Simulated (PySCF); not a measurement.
# C3H11FSi2: runs on many settings, part 2 of 2

PySCF 2.14.0. Atoms count from 0. The steps go on from the part before.

## Step 5: Indirect couplings: PBE0/pcSseg-1

Job settings and geometry (Å):

```
{"job": {"kind": "j", "xc": "PBE0", "basis": "pcSseg-1", "scf": {"max_cycle": 66}}, "charge": 0, "multiplicity": 1}
C      2.180516     0.090865     0.831363
Si     1.486638    -0.688861    -0.516899
C     -0.098324    -0.030593    -0.759391
F      0.032474     1.198736    -0.992706
C     -0.948536    -0.190073     0.301530
Si    -2.479086     0.543125     0.043669
H      3.118624    -0.160954     0.938612
H      1.716650    -0.140137     1.661217
H      2.141560     1.063123     0.727981
H      2.191816    -0.462813    -1.607535
H      1.334417    -1.985513    -0.311018
H     -0.515292    -0.395368    -1.576257
H     -1.049471    -1.153527     0.460391
H     -0.530476     0.191354     1.104215
H     -3.227630     0.290145     1.099761
H     -3.019770     0.001121    -1.030892
H     -2.340407     1.840199    -0.113930
```

With the program's defaults for keys left out, this is: PBE0/pcSseg-1 indirect spin-spin coupling, non-relativistic, gas phase.

Output:

```text
final grid: 128176 points
cycle   1  E = -798.9217464577  dE =  1.897e+00  |g| = 6.420e-01  |ddm| = 3.806e+00
cycle   2  E = -798.9140766981  dE =  7.670e-03  |g| = 6.719e-01  |ddm| = 1.199e+00
cycle   3  E = -799.0096845409  dE = -9.561e-02  |g| = 6.060e-02  |ddm| = 6.945e-01
cycle   4  E = -799.0102677264  dE = -5.832e-04  |g| = 2.207e-02  |ddm| = 7.487e-02
cycle   5  E = -799.0103499291  dE = -8.220e-05  |g| = 5.727e-03  |ddm| = 2.419e-02
cycle   6  E = -799.0103556832  dE = -5.754e-06  |g| = 1.271e-03  |ddm| = 6.223e-03
cycle   7  E = -799.0103560266  dE = -3.434e-07  |g| = 2.772e-04  |ddm| = 1.411e-03
cycle   8  E = -799.0103560440  dE = -1.734e-08  |g| = 6.487e-05  |ddm| = 3.601e-04
cycle   9  E = -799.0103560450  dE = -1.039e-09  |g| = 8.133e-06  |ddm| = 9.244e-05
cycle  10  E = -799.0103560450  dE = -2.001e-11  |g| = 2.031e-06  |ddm| = 1.694e-05
converged SCF energy = -799.0103560450

Indirect spin-spin couplings (Hz)
  i      j    bonds     total        FC       PSO       DSO        SD
  0 C    1 Si   1    -65.669   -66.793     2.412    -0.115    -1.174
  0 C    2 C    2     -0.185    -0.237     0.034     0.018         -
  0 C    3 F    3      2.937     3.172    -0.287     0.050     0.001
  0 C    4 C    3      1.332     1.354    -0.051     0.030         -
  0 C    5 Si   4      0.176     0.176    -0.026     0.032    -0.006
  0 C    6 H    1    122.132   118.480     2.545     1.108         -
  0 C    7 H    1    121.945   118.261     2.521     1.163         -
  0 C    8 H    1    122.318   118.730     2.413     1.175         -
  0 C    9 H    2      2.437     2.755     0.033    -0.351         -
  0 C   10 H    2      1.294     1.614     0.045    -0.365         -
  0 C   11 H    3      2.346     2.576     0.339    -0.569         -
  0 C   13 H    4      0.372     0.161    -0.274     0.484         -
  0 C   15 H    5      0.192     0.294     0.163    -0.265         -
  1 Si   2 C    1    -79.786   -79.001     1.347    -0.200    -1.932
  1 Si   3 F    2    -37.848   -45.159     7.369    -0.018    -0.040
  1 Si   4 C    2     -0.360    -0.666     0.230    -0.023     0.099
  1 Si   5 Si   3      9.678     9.430     0.132    -0.039     0.155
  1 Si   6 H    2      6.993     6.784     0.332     0.167    -0.289
  1 Si   7 H    2      7.160     6.917     0.353     0.148    -0.258
  1 Si   8 H    2      7.580     7.379     0.341     0.132    -0.271
  1 Si   9 H    1   -176.212  -176.408     1.335    -0.483    -0.655
  1 Si  10 H    1   -165.273  -165.390     1.199    -0.482    -0.599
  1 Si  11 H    2      2.372     2.367     0.211     0.048    -0.254
  1 Si  12 H    3     -1.496    -1.559     0.120    -0.099     0.043
  1 Si  13 H    3     -5.622    -5.729     0.166    -0.109     0.050
  1 Si  14 H    4     -0.463    -0.511    -0.154     0.221    -0.018
  1 Si  15 H    4      0.431     0.453    -0.131     0.160    -0.052
  1 Si  16 H    4      0.360     0.365    -0.165     0.204    -0.044
  2 C    3 F    1    -91.355  -149.230    37.197     1.384    19.295
  2 C    4 C    1     54.098    54.498    -0.845     0.445         -
  2 C    5 Si   2      3.176     2.835     0.247    -0.030     0.124
  2 C    6 H    3      4.988     5.197     0.257    -0.465         -
  2 C    7 H    3      0.581     0.624    -0.107     0.064         -
  2 C    8 H    3      1.340     1.328    -0.103     0.115         -
  2 C    9 H    2     -1.018    -0.770    -0.194    -0.054         -
  2 C   10 H    2      3.649     3.814    -0.196     0.032         -
  2 C   11 H    1    133.983   131.838    -0.040     2.184         -
  2 C   12 H    2     -1.662    -2.014     0.069     0.283         -
  2 C   13 H    2     -5.633    -5.806    -0.068     0.241         -
  2 C   14 H    3      4.445     4.716     0.192    -0.463         -
  2 C   15 H    3      1.973     1.981    -0.157     0.150         -
  2 C   16 H    3      0.840     0.872     0.007    -0.038         -
  3 F    4 C    2     33.542    35.008    -1.699     0.121     0.113
  3 F    5 Si   3    -27.421   -28.584     1.509    -0.062    -0.285
  3 F    6 H    4     -0.250     0.201     1.048    -1.343    -0.156
  3 F    7 H    4      0.306     0.237     0.796    -0.541    -0.186
  3 F    8 H    4      0.580     0.290    -1.075     1.460    -0.095
  3 F    9 H    3      4.158     3.749     0.749     0.061    -0.401
  3 F   10 H    3     25.411    27.708     0.115    -2.462     0.050
  3 F   11 H    2     43.668    31.372    14.966    -0.500    -2.169
  3 F   12 H    3     65.330    67.416     0.671    -2.613    -0.145
  3 F   13 H    3      8.098     5.665     2.266     0.233    -0.066
  3 F   14 H    4      6.682     7.819     0.747    -1.791    -0.093
  3 F   15 H    4     -0.943    -1.046     0.674    -0.383    -0.188
  3 F   16 H    4      8.794     8.669    -1.435     1.510     0.050
  4 C    5 Si   1    -70.456   -70.865     1.924    -0.139    -1.377
  4 C    6 H    4      0.276     0.339     0.258    -0.321         -
  4 C    7 H    4      0.249     0.143    -0.230     0.336         -
  4 C    9 H    3      2.918     3.187     0.256    -0.525         -
  4 C   10 H    3      0.459     0.388    -0.027     0.098         -
  4 C   11 H    2     -3.209    -3.282    -0.005     0.078         -
  4 C   12 H    1    123.748   119.917     2.159     1.672         -
  4 C   13 H    1    128.670   124.928     1.990     1.753         -
  4 C   14 H    2      0.451     0.693    -0.071    -0.171         -
  4 C   15 H    2      0.076     0.303    -0.044    -0.183         -
  4 C   16 H    2     -1.238    -1.008    -0.010    -0.220         -
  5 Si   9 H    4     -1.624    -1.684    -0.176     0.250    -0.015
  5 Si  10 H    4      0.237     0.252    -0.129     0.161    -0.047
  5 Si  11 H    3     -6.852    -6.863     0.073    -0.088     0.025
  5 Si  12 H    2      7.875     7.647     0.342     0.138    -0.253
  5 Si  13 H    2      5.777     5.645     0.283     0.100    -0.250
  5 Si  14 H    1   -170.209  -170.331     1.098    -0.323    -0.653
  5 Si  15 H    1   -174.578  -174.746     1.172    -0.352    -0.652
  5 Si  16 H    1   -186.299  -186.513     1.300    -0.366    -0.720
  6 H    7 H    2    -14.849   -15.303     3.779    -3.326         -
  6 H    8 H    2    -14.915   -15.355     3.762    -3.322         -
  6 H    9 H    3      1.949     2.250     0.235    -0.536         -
  6 H   10 H    3      0.434     0.946     0.546    -1.059         -
  6 H   11 H    4     -0.310     0.394     1.617    -2.321         -
  6 H   12 H    5     -0.259     0.036     0.947    -1.243         -
  6 H   14 H    6     -0.178     0.093     0.699    -0.970         -
  6 H   15 H    6     -0.154     0.213     0.833    -1.199         -
  6 H   16 H    6     -0.207     0.007     0.759    -0.972         -
  7 H    8 H    2    -14.851   -15.336     3.604    -3.119         -
  7 H    9 H    3      7.493     8.922     1.957    -3.385         -
  7 H   10 H    3      2.265     2.513     0.138    -0.386         -
  7 H   11 H    4     -0.863    -0.334     1.458    -1.987         -
  7 H   12 H    5      0.201    -0.038    -0.545     0.785         -
  7 H   13 H    5      1.011     0.123    -2.714     3.602         -
  7 H   15 H    6     -0.278     0.083     0.579    -0.940         -
  8 H    9 H    3      0.620     1.021     0.367    -0.768         -
  8 H   10 H    3      7.800     9.246     1.929    -3.375         -
  8 H   11 H    4     -0.767    -0.283     1.501    -1.985         -
  8 H   13 H    5      0.455     0.023    -1.181     1.613         -
  8 H   14 H    6     -0.217     0.028     0.384    -0.629         -
  8 H   15 H    6     -0.367    -0.001     0.643    -1.009         -
  9 H   10 H    2     -3.856    -1.994     1.044    -2.906         -
  9 H   11 H    3      1.679     1.718    -0.047     0.008         -
  9 H   12 H    4      0.259     1.220     1.026    -1.987         -
  9 H   13 H    4     -1.008     0.010     1.137    -2.155         -
  9 H   14 H    5     -0.428     0.170     0.810    -1.408         -
  9 H   15 H    5     -0.361    -0.086     0.536    -0.811         -
  9 H   16 H    5     -0.412    -0.083     0.703    -1.033         -
 10 H   11 H    3      0.176     0.266     0.076    -0.166         -
 10 H   12 H    4      1.306     0.632    -1.311     1.985         -
 10 H   13 H    4     -0.435    -0.293     0.180    -0.323         -
 10 H   14 H    5     -0.324    -0.063     0.473    -0.734         -
 10 H   16 H    5     -0.444     0.045     0.811    -1.300         -
 11 H   12 H    3      1.254     0.825     0.265     0.164         -
 11 H   13 H    3     13.700    14.025     3.249    -3.575         -
 11 H   14 H    4     -0.679     0.298     0.998    -1.974         -
 11 H   15 H    4      0.499    -0.214    -1.449     2.162         -
 11 H   16 H    4     -0.642    -0.341     0.400    -0.702         -
 12 H   13 H    2    -14.657   -15.567     2.876    -1.965         -
 12 H   14 H    3      2.339     2.472     0.108    -0.241         -
 12 H   15 H    3      1.346     1.534     0.197    -0.385         -
 12 H   16 H    3      7.044     8.425     1.934    -3.315         -
 13 H   14 H    3      1.090     1.226     0.077    -0.213         -
 13 H   15 H    3      5.808     7.138     1.911    -3.241         -
 13 H   16 H    3      1.756     1.949     0.091    -0.285         -
 14 H   15 H    2     -7.177    -5.300     1.175    -3.052         -
 14 H   16 H    2     -6.393    -4.500     1.171    -3.065         -
 15 H   16 H    2     -6.098    -4.214     1.119    -3.003         -
```

Run time: 43 s. Hardware: 1 thread of Arm Neoverse V2, shared host; peak memory 0.8 GiB.

All coordinates were scaled by 0.9, so these values belong to a distorted geometry and are kept out of the summary. Its HOMO lies at -7.47 eV, against -7.53 eV in step 3 (PBE0/6-31G*), a different level, so the two don't compare directly.

## Step 6: NMR shieldings: KT3/MINI in dimethylsulfoxide

Job settings and geometry (Å):

```
{"job": {"kind": "nmr", "xc": "KT3", "basis": "MINI", "solvent": "dimethylsulfoxide", "pop": false, "scf": {"guess": "sap", "aux": "def2-universal-jkfit"}}, "charge": 0, "multiplicity": 1}
C      2.422795     0.100961     0.923737
Si     1.651820    -0.765401    -0.574332
C     -0.109249    -0.033992    -0.843768
F      0.036082     1.331929    -1.103007
C     -1.053929    -0.211192     0.335033
Si    -2.754540     0.603472     0.048521
H      3.465138    -0.178838     1.042902
H      1.907389    -0.155708     1.845797
H      2.379511     1.181248     0.808868
H      2.435351    -0.514237    -1.786150
H      1.482685    -2.206126    -0.345576
H     -0.572547    -0.439298    -1.751397
H     -1.166079    -1.281697     0.511546
H     -0.589418     0.212616     1.226906
H     -3.586255     0.322383     1.221957
H     -3.355300     0.001246    -1.145436
H     -2.600452     2.044665    -0.126589
```

Level: GIAO KT3/MINI NMR shielding, non-relativistic, IEF-PCM dimethylsulfoxide.

Output:

```text
final grid: 128176 points
cycle   1  E = -796.8205994091  dE =  3.621e+00  |g| = 3.061e+00  |ddm| = 1.277e+01
cycle   2  E = -790.8497218731  dE =  5.971e+00  |g| = 3.400e+00  |ddm| = 1.760e+01
cycle   3  E = -802.2188170335  dE = -1.137e+01  |g| = 8.363e-01  |ddm| = 1.378e+01
cycle   4  E = -802.4335624028  dE = -2.147e-01  |g| = 4.844e-01  |ddm| = 1.990e+00
cycle   5  E = -802.4836806595  dE = -5.012e-02  |g| = 3.056e-01  |ddm| = 8.883e-01
cycle   6  E = -802.5145358765  dE = -3.086e-02  |g| = 1.031e-01  |ddm| = 4.784e-01
cycle   7  E = -802.5192224481  dE = -4.687e-03  |g| = 3.215e-02  |ddm| = 2.697e-01
cycle   8  E = -802.5195846856  dE = -3.622e-04  |g| = 4.606e-03  |ddm| = 6.462e-02
cycle   9  E = -802.5195939382  dE = -9.253e-06  |g| = 1.797e-03  |ddm| = 1.371e-02
cycle  10  E = -802.5195951232  dE = -1.185e-06  |g| = 3.380e-04  |ddm| = 3.753e-03
cycle  11  E = -802.5195951679  dE = -4.467e-08  |g| = 1.954e-05  |ddm| = 7.369e-04
cycle  12  E = -802.5195951681  dE = -2.228e-10  |g| = 2.978e-06  |ddm| = 7.122e-05
converged SCF energy = -802.5195951681

GIAO shielding tensors (ppm)
atom      isotropic    diamagn.    paramagn.     s11        s22        s33       span
  0 C      224.181     239.788     -15.608    213.665    224.897    233.980     20.316
  1 Si     677.221     872.606    -195.384    625.218    684.755    721.691     96.472
  2 C      149.746     233.137     -83.391    114.643    138.602    195.992     81.349
  3 F      422.787     460.241     -37.454    331.019    448.035    489.306    158.287
  4 C      203.441     234.090     -30.649    188.003    202.902    219.418     31.415
  5 Si     694.008     874.603    -180.595    661.622    673.197    747.206     85.583
  6 H       30.497      29.651       0.846     24.179     26.537     40.775     16.596
  7 H       30.248      24.373       5.875     24.103     29.092     37.548     13.445
  8 H       30.349      24.779       5.570     23.959     29.025     38.062     14.103
  9 H       28.047      29.072      -1.025     23.235     25.816     35.090     11.855
 10 H       28.196      28.302      -0.105     23.414     26.308     34.866     11.452
 11 H       26.787      26.990      -0.202     22.878     26.350     31.134      8.256
 12 H       29.582      26.255       3.326     22.037     29.810     36.898     14.861
 13 H       29.273      24.064       5.208     21.845     30.708     35.264     13.419
 14 H       28.626      28.784      -0.159     24.191     25.960     35.727     11.536
 15 H       28.688      28.900      -0.212     24.457     26.568     35.039     10.582
 16 H       28.846      28.133       0.713     24.323     27.672     34.544     10.221
```

It took 5.3 s on 1 thread of Arm Neoverse V2, shared host.

Key values: σ C2 149.7, C4 203.4, C0 224.2, Si1 677.2, H11 26.79, H9 28.05 ppm.

## Step 7: Comparing the runs: NMR shifts

Isotropic shieldings (ppm) of some atoms, chosen among heavy atoms and hydrogens apart, means over like atoms, with basis size and wall time:

```
                          run     C2     C4    H12     H6    Si1    Si5     F3  functions   time
                  PBE/pcseg-1   98.8  173.1  30.82  31.39  372.6  405.4  397.9        147   17 s
                 PBE/pcSseg-0   99.7  174.4  32.47  32.92  393.1  441.7  417.2         84   11 s
KT3/MINI in dimethylsulfoxide  149.7  203.4  29.58  30.36  677.2  694.0  422.8         49  5.3 s
```

## Step 8: Summary of results

The summary covers parts 1 to 2.

```
                                                            quantity                                            value
                                13C shifts against TMS (PBE/pcseg-1)                            93.9, 19.6, -11.8 ppm
1H shifts against TMS (PBE/pcseg-1, means over atoms taken as alike)     5.24, 4.45, 4.11, 4.02, 1.57, 0.96, 0.38 ppm
                               29Si shifts against TMS (PBE/pcseg-1)                                 -45.6, -78.4 ppm
                              19F shifts against CFCl3 (PBE/pcseg-1)                                       -247.2 ppm
                         largest coupling of the table (PBE0/6-31G*)                         1J(C,F) C2–F3, -180.6 Hz
                 range of the shielding of Si5 (minimal bases aside)                               405.4 to 441.7 ppm
                                       property runs in this session  5, of which 0 failed and 2 gave unsound results
```

**Reading.** Single values in the summary come from the first sound run of each kind (PBE/pcseg-1; PBE0/6-31G*), which need not be the best level. At PBE/pcseg-1: Shielding is most anisotropic at C2 (span 108 ppm, paramagnetic term -147 ppm). In the run at PBE0/6-31G*, the largest coupling of the table is C2–F3, -180.6 Hz, of which the Fermi-contact term gives -236.9 Hz. Couplings across rotatable bonds belong to this one conformer; where others are populated, the observed values are averages. Leaving out the minimal-basis runs, which are unusable for shieldings: Across the 2 runs the shielding of Si5 moves most, between 405.4 (PBE/pcseg-1) and 441.7 ppm (PBE/pcSseg-0). Couplings from bases without tight functions are rough.
